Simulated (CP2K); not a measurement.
**Hf2Pd2Se2Br2O3: band structure with r2SCAN**

The system is Hf2Pd2Se2Br2O3.

```
Hf Pd Se Br O
1.0
    12.71311    0.00000    0.00000
    11.02652    6.32764    0.00000
   -11.58983   -4.21427    3.08854
Hf Pd Se Br O
2 2 2 2 3
Cartesian
  21.8630 5.8274 0.0000
  1.8766 0.5002 0.0000
  16.2218 4.3238 0.0000
  7.5179 2.0038 0.0000
  3.3575 -1.3619 1.5443
  8.7923 3.4753 1.5443
  18.6736 4.9773 0.0000
  5.0660 1.3503 0.0000
  10.0862 0.4316 1.5443
  2.0636 1.6818 1.5443
  0.0000 0.0000 0.0000
```

The cell was built by a generator and needn't be a form met in nature.

```
Program                                : CP2K 2026.2
Task                                   : band structure
Functional                             : r2SCAN
Potentials or basis                    : POTENTIAL_UZH Hf GTH-PBE-q12, Pd GTH-PBE-q18, Se GTH-PBE-q6, Br GTH-PBE-q7, O GTH-PBE-q6; TZVP-MOLOPT-PBE-GTH basis
Density cutoff                         : 13606 eV
k mesh                                 : 9 × 9 × 9
Occupations                            : fermi-dirac, width 0.05 eV
Spin                                   : no spin polarisation
SCF solver                             : diagonalisation with k points
Quickstep method                       : GPW
EPS_DEFAULT                            : 1.0E-10
EPS_SCF                                : 1.0E-6
MAX_SCF                                : 100
SCF_GUESS                              : ATOMIC
k points reduced by the point group    : yes
Mesh centred on Gamma                  : yes
CHOLESKY                               : OFF
EPS_EIGVAL                             : 1.0E-7
MIXING METHOD                          : BROYDEN_MIXING
MIXING ALPHA                           : 0.4
NBUFFER                                : 8
NGRIDS                                 : 4
ADDED_MOS                              : [40]
Points a segment of the path (NPOINTS) : 10
Bands added on the path                : 2
MPI ranks                              : 6
REL_CUTOFF (Ry)                        : 60 Ry
MIXING BETA (1/bohr)                   : 1.5 1/bohr
CUTOFF of the grids                    : 1000 Ry
```

| Item | Value |
| --- | --- |
| Pressure | -2.4 GPa |
| Largest force | 0.355 eV/Å |
| Band gap on the k mesh | none (metal or under the smearing width) |
| Mulliken charges | Hf +1.40; Pd +0.29; Se -0.24; Br -0.22; O -0.81, -0.84 e |

Forces in eV/Å, atoms in the order of the input:
```
Hf   0.150  0.040  0.000
Hf  -0.150 -0.040  0.000
Pd  -0.014 -0.004  0.000
Pd   0.014  0.004  0.000
Se  -0.136 -0.036  0.000
Se   0.136  0.036  0.000
Br   0.113  0.030  0.000
Br  -0.113 -0.030  0.000
O    0.343  0.092  0.000
O   -0.343 -0.092  0.000
O    0.002  0.001  0.000
```

Stress tensor (GPa, compression positive):
```
-2.32 -0.11  0.36
-0.11 -1.95 -1.36
 0.36 -1.36 -2.91
```

Levels at the corners of the path, in eV from the Fermi level:
| point | band 50 | band 51 | band 52 | band 53 | band 54 | band 55 |
| --- | --- | --- | --- | --- | --- | --- |
| Γ | -0.69 | -0.50 | -0.35 | 0.95 | 1.22 | 2.79 |
| X | -0.89 | -0.38 | -0.36 | 0.09 | 0.09 | 3.83 |
| L | -1.25 | -0.72 | -0.72 | 0.09 | 0.10 | 2.87 |
| T | -1.24 | -0.73 | -0.72 | 0.09 | 0.11 | 2.87 |
| W | -1.24 | -0.73 | -0.72 | 0.10 | 0.10 | 2.87 |
| R | -0.90 | -0.37 | -0.37 | 0.08 | 0.10 | 3.83 |
| X1 | -0.89 | -0.38 | -0.36 | 0.09 | 0.09 | 3.83 |
| Z | -0.69 | -0.61 | -0.34 | 0.95 | 1.22 | 3.15 |
| Γ | -0.69 | -0.50 | -0.35 | 0.95 | 1.22 | 2.79 |
| Y | -0.63 | -0.09 | -0.01 | 0.74 | 0.75 | 2.80 |
| S | -0.65 | -0.06 | -0.04 | 0.74 | 0.75 | 2.81 |
| W | -1.24 | -0.73 | -0.72 | 0.10 | 0.10 | 2.87 |
| L1 | -1.25 | -0.72 | -0.72 | 0.09 | 0.10 | 2.87 |
| Y | -0.63 | -0.09 | -0.01 | 0.74 | 0.75 | 2.80 |
| Y1 | -0.63 | -0.09 | -0.01 | 0.74 | 0.75 | 2.80 |
| Z | -0.69 | -0.61 | -0.34 | 0.95 | 1.22 | 3.15 |

It took 10 min on 6 MPI ranks on Arm Neoverse V1 (shared host).

Caveat: Mulliken charges move with the basis; the potentials were made for another functional, which shifts forces and pressure; spin-orbit coupling is left out, which moves the levels of the heavy elements; the basis of atomic orbitals isn't converged, which shifts pressures, moduli and gaps.
